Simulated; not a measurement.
# CaGeH4: one candidate structure

Aim: relax CaGeH4 from this start, scheelite type (I4_1/a, No. 88), and see where it ends.

Computed with an electronic-structure code (DFT PBE, scalar-relativistic, plane waves, PAW, unless a step's input says otherwise).

### 1 The system as given

Symmetry: I4_1/a, No. 88, tetragonal system. The conventional cell has a = 5.188 Å, b = 5.188 Å, c = 11.255 Å, α = 90.00°, β = 90.00°, γ = 90.00°. Around Ca (site symmetry -4) lie 8 H at 2.42 to 2.45 Å. Around Ge (site symmetry -4) lie 4 H at 1.76 Å. H (site symmetry 1) has 1 Ge at 1.76 Å and 2 Ca at 2.42 to 2.45 Å in its first shell of neighbours.

As a file:

```xyz
12
Lattice="-2.5941 2.5941 5.6276 2.5941 -2.5941 5.6276 2.5941 2.5941 -5.6276" Properties=species:S:1:pos:R:3 pbc="T T T"
Ca    2.5941    0.0000    2.8138
Ca    0.0000    0.0000    5.6276
Ge    0.0000    2.5941    2.8138
Ge    0.0000    0.0000    0.0000
H     0.7819    1.3417    3.7773
H     1.2525    0.7819    0.9634
H     1.8123    1.2525   -1.8504
H     1.3417    1.8123    6.5911
H     1.8123   -1.3417    4.6642
H     1.3417   -0.7819    7.4780
H     0.7819    3.9358   -0.9634
H     1.2525    3.3760    1.8504
```

### 2 Probe: one point at the start

input.yaml

```yaml
crystal:
  lattice:
    - [-2.5941477715, 2.5941477715, 5.6276218331]
    - [2.5941477715, -2.5941477715, 5.6276218331]
    - [2.5941477715, 2.5941477715, -5.6276218331]
  atoms:
    - { symbol: Ca, position: [0.25, 0.75, 0.5] }
    - { symbol: Ca, position: [0.5, 0.5, 0.0] }
    - { symbol: Ge, position: [0.75, 0.25, 0.5] }
    - { symbol: Ge, position: [0.0, 0.0, 0.0] }
    - { symbol: H, position: [0.5942, 0.4863, 0.4093] }
    - { symbol: H, position: [0.2363, 0.327, 0.3921] }
    - { symbol: H, position: [0.077, 0.1849, 0.5907] }
    - { symbol: H, position: [0.9349, 0.8442, 0.6079] }
    - { symbol: H, position: [0.1558, 0.7637, 0.0907] }
    - { symbol: H, position: [0.5137, 0.923, 0.1079] }
    - { symbol: H, position: [0.673, 0.0651, 0.9093] }
    - { symbol: H, position: [0.8151, 0.4058, 0.8921] }
basis:
  ecutwfc: 420
kpoints:
  mp_grid: { grid: [6, 6, 6] }
hamiltonian:
  xc: pbe
scf:
  occupations: { method: gaussian, width: 0.1 }
  lower_state_search: "off"
output:
  forces: true
  stress: true
  eigenvalues: true
```

Launch:

```sh
> dft run input.yaml --threads 1 --pin off --max-ram 2560MiB --backend cpu --events-out ev --progress --plain --runs-dir out
```

The program printed, cut to the lines that bear on the results:

```text
[...]
SCF converged after 7 iterations
Free energy (F): -12348.843311 eV
[...]
E sigma→0 (E₀):  -12348.838467 eV
Entropy (-TS):   -0.009689 eV (-0.807 meV/atom)
Fermi energy:    6.159701 eV
[...]
--- Forces (eV/Å), atoms counted from 1 ---
  atom   1  Ca    -0.00000000     0.00000000     0.00000000
  atom   2  Ca     0.00000000     0.00000000     0.00000000
  atom   3  Ge     0.00000000     0.00000000     0.00000000
  atom   4  Ge     0.00000000     0.00000000     0.00000000
  atom   5  H      0.33316538    -0.43514034     0.27128473
  atom   6  H      0.43514034     0.33316538     0.27128473
  atom   7  H     -0.33316538     0.43514034     0.27128473
  atom   8  H     -0.43514034    -0.33316538     0.27128473
[...]
--- Stress (GPa, compression-positive) ---
        2.192559      -0.000000       0.000000
        0.000000       2.192559       0.000000
        0.000000      -0.000000       1.789242
  P = ⅓ Tr σ = 2.0581 GPa (20.581 kbar)
--- Band table (eV; the first three rows and the last of 36) ---
[...]
```

Wall time 9.9 s (1 thread of Arm Neoverse V2, shared host); peak memory 0.48 GiB.

The probe gives pressure 2.1 GPa, largest force 0.61 eV/Å, gap on this mesh none (metal). With stress or forces this large, a rough relaxation on a coarse mesh goes ahead of the careful one.

### 3 A loose first relaxation

input.yaml: that of step 2 with these lines changed.

```diff
@@ -31 +31,6 @@
   eigenvalues: true
+relax:
+  adjacent_minimum: "off"
+  f_tol: 0.04
+  max_steps: 70
+  cell: { stress_tol: 0.4 }
```

Launch:

```sh
> dft run input.yaml --threads 1 --pin off --max-ram 2560MiB --backend cpu --events-out ev --progress --plain --runs-dir out
```

The program printed:

```text
Warning: RAYON_NUM_THREADS=1 ignored (pool sized by the plan → 1); use --threads N
Engine: dft, aarch64-unknown-linux-gnu
Pseudopotentials: kind: paw
Pseudopotential: Ca, paw, valence charge 10, recommended cutoff 420 eV (normal), Ca.paw
Pseudopotential: Ge, paw, valence charge 14, recommended cutoff 420 eV (normal), Ge.paw
Pseudopotential: H, paw, valence charge 1, recommended cutoff 420 eV (normal), H.paw
Functional definition: PBE
  parameter kappa = 0.804
  parameter beta = 0.06672455060314922
  exchange = pbe_x(kappa = kappa, mu = beta*pi^2/3)
  correlation = pbe_c(beta = beta)
Crystal: 12 atoms, lattice volume = 151.487 Å³
Basis set: ecut = 420 eV, 2971 PW (Γ), exchange–correlation on 90×90×90 points (8 copies of the dense FFT grid, shifted against one another)
Bands: 40, of which v1, the nominal top of the filled ones, is band 28 counted from 1 (27 counted from 0)
Symmetry: 8 space group operations
Space group: I41/a (ITA 88), of the structure as read, at distance tolerance 5.3e-5 Å
k-points: 36 of 216
Non-local potential: Ca, projectors of the file, l = 0: 3, l = 1: 2, l = 2: 2
Non-local potential: Ge, projectors of the file, l = 0: 2, l = 1: 2, l = 2: 3, l = 3: 1
Non-local potential: H, projectors of the file, l = 0: 2, l = 1: 1
PAW form: soft (Blöchl's): semilocal exchange-correlation on the pseudo side does not see the compensation charge
PAW one-centre angular grid: Ca, 110 points (default); XC on 64 Gauss nodes
PAW one-centre angular grid: Ge, 590 points (default); XC on 64 Gauss nodes
PAW one-centre angular grid: H, 110 points (default); XC on 64 Gauss nodes
Initial density: superposition of atomic densities (neutral atoms: chi_scale 0, normalization atom), corrected by the library's trained network
Initial wavefunctions: pseudopotential atomic-orbital guess
Functional: x = pbe(κ = 0.804, μ = 0.2195149727645171), c = pbe(β = 0.06672455060314922)
SCF iter   1: F=—  HF=-12348.839035 eV  |F-HF|=—  |Δ(HF+E_count)|=         —  Δρ=4.68e-3  dr2=2.49e-2  ethr=1.77e-3  ⟨swp⟩=9.5  Hψ=7353  notcnv=0  defer=1
preconditioner: auto → Resta (q_TF=auto, 2.311 Å⁻¹)  ε∞=3.8  [insulator: Δε(μ)=0.134 eV  Ē_g=8.105 eV  σ=0.100 eV  W_gap=0.59  n_scr=32 (ndim 8)  ℏωp=13.5 eV  f_vac=0.002  D(μ)=1.88/eV (n_scr^D=10)  ε∞_Penn≈3.8]
SCF iter   2: F=—  HF=-12348.840938 eV  |F-HF|=—  |Δ(HF+E_count)|=   1.90e-3  Δρ=2.32e-3  dr2=5.58e-3  ethr=4.44e-5  ⟨swp⟩=1.5  Hψ=1757  notcnv=0  defer=1
SCF iter   3: F=—  HF=-12348.843139 eV  |F-HF|=—  |Δ(HF+E_count)|=   2.20e-3  Δρ=4.48e-4  dr2=2.31e-4  ethr=9.96e-6  ⟨swp⟩=2.0  Hψ=1598  notcnv=0  defer=1
SCF iter   4: F=—  HF=-12348.843304 eV  |F-HF|=—  |Δ(HF+E_count)|=   1.65e-4  Δρ=1.31e-4  dr2=2.39e-5  ethr=4.12e-7  ⟨swp⟩=2.0  Hψ=2187  notcnv=0  defer=1
SCF iter   5: F=—  HF=-12348.843310 eV  |F-HF|=—  |Δ(HF+E_count)|=   5.89e-6  Δρ=4.33e-5  dr2=3.58e-6  ethr=4.26e-8  ⟨swp⟩=2.0  Hψ=2189  notcnv=0  defer=1
SCF iter   6: F=—  HF=-12348.843311 eV  |F-HF|=—  |Δ(HF+E_count)|=   5.27e-7  Δρ=1.51e-5  dr2=3.56e-7  ethr=6.39e-9  ⟨swp⟩=2.0  Hψ=2194  notcnv=0  defer=1
SCF iter   7: F=-12348.843311 eV  HF=-12348.843311 eV  |F-HF|=2.52e-8  |Δ(HF+E_count)|=   5.54e-7  Δρ=3.33e-6  dr2=2.65e-8  ethr=1.79e-10  ⟨swp⟩=8.8  Hψ=6305  notcnv=0
SCF 1 converged in 7 iterations: F = -12348.843311 eV  dr2 = 2.65e-8
relax step   1: F+E_penalty+E_count = -12348.84331132 eV  Δ(F+E_penalty+E_count) = +0.000e0 eV  max|allowed force component| = 4.351e-1 eV/Å  Δτ_max = 0.0000 Å  P = +2.058 GPa  Ω = 151.487 Å³  (7 SCF iters, dr2 threshold 1.00e-7 eV, accepted)
Crystal: 12 atoms, lattice volume = 146.161 Å³
Basis set: ecut = 420 eV, 2867 PW (Γ), exchange–correlation on 90×90×90 points (8 copies of the dense FFT grid, shifted against one another)
Initial density: handed on by an earlier stage of this run
Initial wavefunctions: those handed on with the density
iter 1 solved again at ethr=6.48e-4 eV; its pass at ethr=3.10e-3 eV (dr2=3.63e-1 eV) is discarded
SCF iter   1: F=—  HF=-12349.296459 eV  |F-HF|=—  |Δ(HF+E_count)|=         —  Δρ=1.43e-2  dr2=3.63e-1  ethr=6.48e-4  ⟨swp⟩=1.2  Hψ=7623  notcnv=0
preconditioner: auto → Kerker (q_TF=auto, 2.325 Å⁻¹)  [metal: Δε(μ)=0.057 eV  Ē_g=8.010 eV  σ=0.100 eV  W_gap=0.30  n_scr=32 (ndim 8)  ℏωp=13.7 eV  f_vac=0.000  D(μ)=1.07/eV (n_scr^D=2)]
SCF iter   2: F=—  HF=-12349.236221 eV  |F-HF|=—  |Δ(HF+E_count)|=   6.02e-2  Δρ=8.18e-3  dr2=1.33e-1  ethr=6.48e-4  ⟨swp⟩=1.0  Hψ=1440  notcnv=0
SCF iter   3: F=—  HF=-12349.202326 eV  |F-HF|=—  |Δ(HF+E_count)|=   3.39e-2  Δρ=1.51e-3  dr2=3.10e-3  ethr=2.37e-4  ⟨swp⟩=2.0  Hψ=2063  notcnv=0
SCF iter   4: F=—  HF=-12349.200996 eV  |F-HF|=—  |Δ(HF+E_count)|=   1.33e-3  Δρ=7.28e-4  dr2=8.65e-4  ethr=5.53e-6  ⟨swp⟩=2.0  Hψ=2377  notcnv=0
SCF iter   5: F=—  HF=-12349.201196 eV  |F-HF|=—  |Δ(HF+E_count)|=   2.00e-4  Δρ=2.07e-4  dr2=1.14e-4  ethr=1.55e-6  ⟨swp⟩=2.9  Hψ=2313  notcnv=0
SCF iter   6: F=—  HF=-12349.201243 eV  |F-HF|=—  |Δ(HF+E_count)|=   4.70e-5  Δρ=4.83e-5  dr2=5.78e-6  ethr=2.03e-7  ⟨swp⟩=2.0  Hψ=1803  notcnv=0
SCF iter   7: F=-12349.201249 eV  HF=-12349.201249 eV  |F-HF|=5.51e-7  |Δ(HF+E_count)|=   5.44e-6  Δρ=1.46e-5  dr2=4.41e-7  ethr=2.14e-9  ⟨swp⟩=6.5  Hψ=5872  notcnv=0
SCF 2 converged in 7 iterations: F = -12349.201249 eV  dr2 = 4.41e-7
relax step   2: F+E_penalty+E_count = -12349.20124927 eV  Δ(F+E_penalty+E_count) = -3.579e-1 eV  max|allowed force component| = 2.310e-1 eV/Å  Δτ_max = 0.1326 Å  P = +2.649 GPa  Ω = 146.161 Å³  energy of the carried Pulay correction = +3.739e-3 eV  (7 SCF iters, dr2 threshold 1.20e-6 eV, accepted)
Crystal: 12 atoms, lattice volume = 152.051 Å³
Basis set: ecut = 420 eV, 2987 PW (Γ), exchange–correlation on 90×90×90 points (8 copies of the dense FFT grid, shifted against one another)
iter 1 solved again at ethr=7.21e-4 eV; its pass at ethr=3.10e-3 eV (dr2=4.04e-1 eV) is discarded
SCF iter   1: F=—  HF=-12349.585458 eV  |F-HF|=—  |Δ(HF+E_count)|=         —  Δρ=1.77e-2  dr2=4.04e-1  ethr=7.21e-4  ⟨swp⟩=1.4  Hψ=7388  notcnv=0
preconditioner: auto → Resta (q_TF=auto, 2.310 Å⁻¹)  ε∞=4.0  [insulator: Δε(μ)=0.253 eV  Ē_g=7.786 eV  σ=0.100 eV  W_gap=0.88  n_scr=32 (ndim 8)  ℏωp=13.5 eV  f_vac=0.014  D(μ)=0.06/eV (n_scr^D=0)  ε∞_Penn≈4.0]
SCF iter   2: F=—  HF=-12349.517139 eV  |F-HF|=—  |Δ(HF+E_count)|=   6.83e-2  Δρ=9.64e-3  dr2=1.27e-1  ethr=7.21e-4  ⟨swp⟩=1.0  Hψ=1440  notcnv=0
SCF iter   3: F=—  HF=-12349.489369 eV  |F-HF|=—  |Δ(HF+E_count)|=   2.78e-2  Δρ=8.88e-4  dr2=1.45e-3  ethr=2.27e-4  ⟨swp⟩=2.1  Hψ=1651  notcnv=0
SCF iter   4: F=—  HF=-12349.490022 eV  |F-HF|=—  |Δ(HF+E_count)|=   6.53e-4  Δρ=3.54e-4  dr2=1.39e-4  ethr=2.59e-6  ⟨swp⟩=2.0  Hψ=2400  notcnv=0
SCF iter   5: F=—  HF=-12349.489904 eV  |F-HF|=—  |Δ(HF+E_count)|=   1.18e-4  Δρ=1.45e-4  dr2=2.63e-5  ethr=2.47e-7  ⟨swp⟩=2.0  Hψ=2359  notcnv=0
SCF iter   6: F=-12349.489948 eV  HF=-12349.489946 eV  |F-HF|=1.18e-6  |Δ(HF+E_count)|=   4.24e-5  Δρ=2.36e-5  dr2=1.06e-6  ethr=2.14e-9  ⟨swp⟩=5.0  Hψ=7491  notcnv=0
SCF 3 converged in 6 iterations: F = -12349.489948 eV  dr2 = 1.06e-6
relax step   3: F+E_penalty+E_count = -12349.48994767 eV  Δ(F+E_penalty+E_count) = -2.887e-1 eV  max|allowed force component| = 6.394e-2 eV/Å  Δτ_max = 0.1947 Å  P = -0.356 GPa  Ω = 152.051 Å³  energy of the carried Pulay correction = -3.886e-4 eV  (6 SCF iters, dr2 threshold 1.20e-6 eV, accepted)
[... 12 lines left out ...]
relax step   4: F+E_penalty+E_count = -12349.57564517 eV  Δ(F+E_penalty+E_count) = -8.570e-2 eV  max|allowed force component| = 6.060e-2 eV/Å  Δτ_max = 0.1943 Å  P = -0.449 GPa  Ω = 146.512 Å³  energy of the carried Pulay correction = +3.488e-3 eV  (7 SCF iters, dr2 threshold 1.20e-6 eV, accepted)
[... 12 lines left out ...]
relax step   5: F+E_penalty+E_count = -12349.62212171 eV  Δ(F+E_penalty+E_count) = -4.648e-2 eV  max|allowed force component| = 1.807e-1 eV/Å  Δτ_max = 0.1998 Å  P = +0.165 GPa  Ω = 138.493 Å³  energy of the carried Pulay correction = +9.363e-3 eV  (7 SCF iters, dr2 threshold 1.20e-6 eV, accepted)
[... 11 lines left out ...]
relax step   6: F+E_penalty+E_count = -12349.67052130 eV  Δ(F+E_penalty+E_count) = -4.840e-2 eV  max|allowed force component| = 5.278e-2 eV/Å  Δτ_max = 0.0424 Å  P = +0.682 GPa  Ω = 135.709 Å³  energy of the carried Pulay correction = +1.148e-2 eV  (6 SCF iters, dr2 threshold 1.20e-6 eV, accepted)
[... 11 lines left out ...]
relax step   7: F+E_penalty+E_count = -12349.68222059 eV  Δ(F+E_penalty+E_count) = -1.170e-2 eV  max|allowed force component| = 7.711e-3 eV/Å  Δτ_max = 0.0347 Å  P = -0.024 GPa  Ω = 139.073 Å³  energy of the carried Pulay correction = +8.927e-3 eV  (6 SCF iters, dr2 threshold 1.20e-6 eV, accepted)
Initial wavefunctions: pseudopotential atomic-orbital guess (no wavefunctions were taken with the density)
iter 1 solved again at ethr=9.56e-7 eV; its pass at ethr=3.10e-3 eV (dr2=5.35e-4 eV) is discarded
SCF iter   1: F=—  HF=-12349.675516 eV  |F-HF|=—  |Δ(HF+E_count)|=         —  Δρ=1.88e-4  dr2=5.82e-6  ethr=9.56e-7  ⟨swp⟩=2.6  Hψ=10164  notcnv=0
preconditioner: auto → Kerker (q_TF=auto, 2.344 Å⁻¹)  [metal: Δε(μ)=0.036 eV  Ē_g=7.959 eV  σ=0.100 eV  W_gap=0.19  n_scr=32 (ndim 8)  ℏωp=14.1 eV  f_vac=0.016  D(μ)=0.67/eV (n_scr^D=0)]
SCF iter   2: F=—  HF=-12349.675449 eV  |F-HF|=—  |Δ(HF+E_count)|=   6.72e-5  Δρ=1.02e-4  dr2=2.10e-6  ethr=1.04e-8  ⟨swp⟩=2.0  Hψ=2377  notcnv=0
SCF iter   3: F=—  HF=-12349.675460 eV  |F-HF|=—  |Δ(HF+E_count)|=   1.12e-5  Δρ=2.83e-5  dr2=2.28e-7  ethr=3.74e-9  ⟨swp⟩=2.0  Hψ=1801  notcnv=0
SCF iter   4: F=—  HF=-12349.675461 eV  |F-HF|=—  |Δ(HF+E_count)|=   9.97e-7  Δρ=4.31e-6  dr2=3.76e-8  ethr=4.07e-10  ⟨swp⟩=2.0  Hψ=2377  notcnv=0
SCF iter   5: F=-12349.675461 eV  HF=-12349.675461 eV  |F-HF|=5.99e-9  |Δ(HF+E_count)|=   4.58e-8  Δρ=1.50e-6  dr2=3.95e-9  ethr=1.37e-11  ⟨swp⟩=5.4  Hψ=4681  notcnv=0
SCF 8 converged in 5 iterations: F = -12349.675461 eV  dr2 = 3.95e-9
relax step   8: F+E_penalty+E_count = -12349.67546116 eV  Δ(F+E_penalty+E_count) = +6.759e-3 eV  max|allowed force component| = 7.635e-3 eV/Å  Δτ_max = 0.0000 Å  P = -0.067 GPa  Ω = 139.073 Å³  stress off target by 7.69e-2 GPa  SCF on the basis re-selected at this cell (its energy is not comparable with the rows above)  (5 SCF iters)
basis re-selected at this cell: Δ(F+E_penalty+E_count) = +6.759e-3 eV, ΔP = -0.043 GPa vs the last step (what re-selecting the basis moved, of the pressure what is left beyond the Pulay correction that the steps carried, after the strain that the cell walked since its last selection, with what the two solves' SCF thresholds leave and, on support functions, any second-order correction that the steps lacked; it is no measure of the basis error at this ecutwfc). This SCF's stress stands 7.69e-2 GPa from its target on what of the cell is left free (relax.cell.stress_tol is 4.00e-1 GPa) and its largest allowed force component is 7.64e-3 eV/Å (relax.f_tol is 4.00e-2 eV/Å): within both
SCF converged after 5 iterations
Free energy (F): -12349.675461 eV
Harris-Foulkes:  -12349.675461 eV  (|F-HF|=5.99e-9)
Internal energy: -12349.672129 eV  (E = F + TS)
E sigma→0 (E₀):  -12349.673795 eV
Entropy (-TS):   -0.003332 eV (-0.278 meV/atom)
Fermi energy:    6.025898 eV
--- Per-component energies (eV) ---
  E_band       = -672.782645
  E_kinetic    = 881.963071
  E_local      = -6702.654864  (includes V_loc(G=0)·N_el)
  E_nonlocal   = 964.463683
  E_hartree    = 2742.714321
  E_xc         = -497.226426
  E_vxc        = -563.667306  (∫ρ·V_xc dr)
  E_paw        = -5748.646205  (= ΣΔE_a)
  E_vpaw       = -738.307722  (= ΣTr[D̂ρ^β])
  E_aug_tail   = -0.008282  (compensation charges beyond the density's cutoff)
  E_ewald      = -3990.277427
  E_smearing   = -0.003332  (= −TS)
  E_closure    = -0.000000  (closes the sum)
  Σ components = -12349.675461   (vs F -12349.675461, Δ=0.00e0)
--- Forces (eV/Å), atoms counted from 1 ---
  atom   1  Ca     0.00000000    -0.00000000     0.00000000
  atom   2  Ca    -0.00000000    -0.00000000    -0.00000000
  atom   3  Ge     0.00000000     0.00000000    -0.00000000
  atom   4  Ge    -0.00000000    -0.00000000     0.00000000
  atom   5  H      0.00241594     0.00763504     0.00161392
  atom   6  H     -0.00763504     0.00241594     0.00161392
  atom   7  H     -0.00241594    -0.00763504     0.00161392
  atom   8  H      0.00763504    -0.00241594     0.00161392
  atom   9  H     -0.00241594    -0.00763504    -0.00161392
  atom  10  H      0.00763504    -0.00241594    -0.00161392
  atom  11  H      0.00241594     0.00763504    -0.00161392
  atom  12  H     -0.00763504     0.00241594    -0.00161392
  max |Σ_I F_I| component: 3.47e-17 eV/Å
--- Stress (GPa, compression-positive) ---
       -0.062701      -0.000000      -0.000000
        0.000000      -0.062701       0.000000
       -0.000000       0.000000      -0.076907
  P = ⅓ Tr σ = -0.0674 GPa (-0.674 kbar)
--- Band table (eV; the first three rows and the last of 36) ---
  k-point 0: bands = ["-34.6800", "-34.6590", "-18.7939", "-18.7914", "-18.7906", "-18.7906", "-18.7830", "-18.7830", "-18.7811", "-18.7808", "-18.7787", "-18.7756", "-15.7865", "-15.7442", "-15.7442", "-15.7049", "-15.7049", "-15.6323", "-4.5292", "-1.1994", "0.2451", "1.6715", "1.6715", "1.9130", "1.9130", "3.7457", "4.8786", "6.0617", "6.3557", "7.1455", "7.7158", "8.6390", "8.6390", "9.7305", "9.7305", "9.8275", "10.4316", "10.5375", "10.5375", "10.6450"]
  k-point 1: bands = ["-34.6785", "-34.6604", "-18.7941", "-18.7917", "-18.7902", "-18.7899", "-18.7841", "-18.7835", "-18.7805", "-18.7803", "-18.7786", "-18.7759", "-15.7868", "-15.7511", "-15.7420", "-15.7096", "-15.6976", "-15.6342", "-4.3028", "-1.5500", "0.2719", "1.4204", "1.4364", "1.9044", "2.0034", "3.6061", "5.4746", "5.6452", "6.8214", "7.4505", "7.5547", "8.6488", "8.7785", "9.4445", "9.9156", "10.1386", "10.3796", "10.4946", "11.1595", "11.1972"]
  k-point 2: bands = ["-34.6746", "-34.6641", "-18.7941", "-18.7926", "-18.7893", "-18.7883", "-18.7860", "-18.7848", "-18.7793", "-18.7792", "-18.7784", "-18.7766", "-15.7859", "-15.7662", "-15.7369", "-15.7201", "-15.6792", "-15.6420", "-3.7382", "-2.3085", "0.4151", "1.0213", "1.0291", "2.2676", "2.2805", "3.3680", "4.0419", "6.0148", "7.5636", "8.3893", "8.4154", "8.6794", "8.8120", "9.7467", "9.8533", "10.1105", "10.8645", "10.9184", "11.1592", "11.3254"]
  k-point 35: bands = ["-34.6695", "-34.6695", "-18.7935", "-18.7935", "-18.7933", "-18.7933", "-18.7799", "-18.7799", "-18.7793", "-18.7793", "-18.7782", "-18.7782", "-15.7698", "-15.7698", "-15.7113", "-15.7113", "-15.6795", "-15.6795", "-3.4584", "-3.4584", "0.9836", "0.9836", "2.9492", "2.9492", "3.2031", "3.2031", "4.6967", "4.6967", "6.7951", "6.7951", "7.3939", "7.3939", "8.9189", "8.9189", "9.7477", "9.7477", "10.3671", "10.3671", "10.7188", "10.7188"]
--- Relaxed structure (7 steps of the walk, 7 accepted, 1 SCFs on fresh bases) ---
  F+E_penalty+E_count = -12349.67546116 eV   max|allowed force component| = 7.635e-3 eV/Å   (the final SCF, on the basis selected at the relaxed cell)
  cell:  # Å, volume = 139.0730 Å³
    - [-2.530131910190764, 2.530131910190764, 5.4312081338565195]
    - [2.530131910190764, -2.530131910190764, 5.4312081338565195]
    - [2.530131910190764, 2.530131910190764, -5.4312081338565195]
  atoms:
    - { symbol: Ca, position: [0.24999999999999994, 0.75, 0.49999999999999994] }
    - { symbol: Ca, position: [0.5, 0.5, -2.0061194990913118e-18] }
    - { symbol: Ge, position: [0.75, 0.24999999999999994, 0.49999999999999994] }
    - { symbol: Ge, position: [-7.109672116394517e-19, -2.271282377599357e-18, -2.0061194990913187e-18] }
    - { symbol: H, position: [0.6479037104518124, 0.6234987624409241, 0.522245526806757] }
    - { symbol: H, position: [0.3734987624409241, 0.35125323563416705, 0.4755950519891117] }
    - { symbol: H, position: [0.10125323563416705, 0.1256581836450553, 0.47775447319324293] }
    - { symbol: H, position: [0.8756581836450553, 0.8979037104518122, 0.5244049480108882] }
    - { symbol: H, position: [0.10209628954818767, 0.6265012375590759, -0.022245526806757066] }
    - { symbol: H, position: [0.37650123755907605, 0.8987467643658329, 0.0244049480108883] }
    - { symbol: H, position: [0.6487467643658331, 0.12434181635494465, 1.0222455268067572] }
    - { symbol: H, position: [0.8743418163549447, 0.3520962895481876, 0.9755950519891118] }
```

Run time: 92 s. Hardware: 1 thread of Arm Neoverse V2, shared host; peak memory 0.51 GiB.

The steps of the relaxation:

| step | energy from step 1 (eV/cell) | largest force component (eV/Å) | pressure (GPa) | volume (Å³) |
| --- | --- | --- | --- | --- |
| 1 | 0.0000 | 0.4351 | 2.06 | 151.49 |
| 2 | -0.3579 | 0.2310 | 2.65 | 146.16 |
| 3 | -0.6466 | 0.0639 | -0.36 | 152.05 |
| 4 | -0.7323 | 0.0606 | -0.45 | 146.51 |
| 5 | -0.7788 | 0.1807 | 0.17 | 138.49 |
| 6 | -0.8272 | 0.0528 | 0.68 | 135.71 |
| 7 | -0.8389 | 0.0077 | -0.02 | 139.07 |
| 8 | -0.8322 | 0.0076 | -0.07 | 139.07 |

Step 1 is the start. Step 8 repeats the geometry before it on a plane-wave basis chosen anew for that cell, so its energy need not be comparable with the rows above.

Lengths and angles in the start's conventional setting:

|  | before | after | change |
| --- | --- | --- | --- |
| a (Å) | 5.188 | 5.060 | -2.5 % |
| b (Å) | 5.188 | 5.060 | -2.5 % |
| c (Å) | 11.255 | 10.862 | -3.5 % |
| volume (Å³/atom) | 12.62 | 11.59 | -8.2 % |
| shortest distance (Å) | 1.763 | 2.176 | +23.4 % |
| space group (0.01 Å) | I4_1/a | I4_1/a | same |

The run keeps the 8 symmetry operations of the start, so it could not have lowered the symmetry.

[end of part 1 of 2]
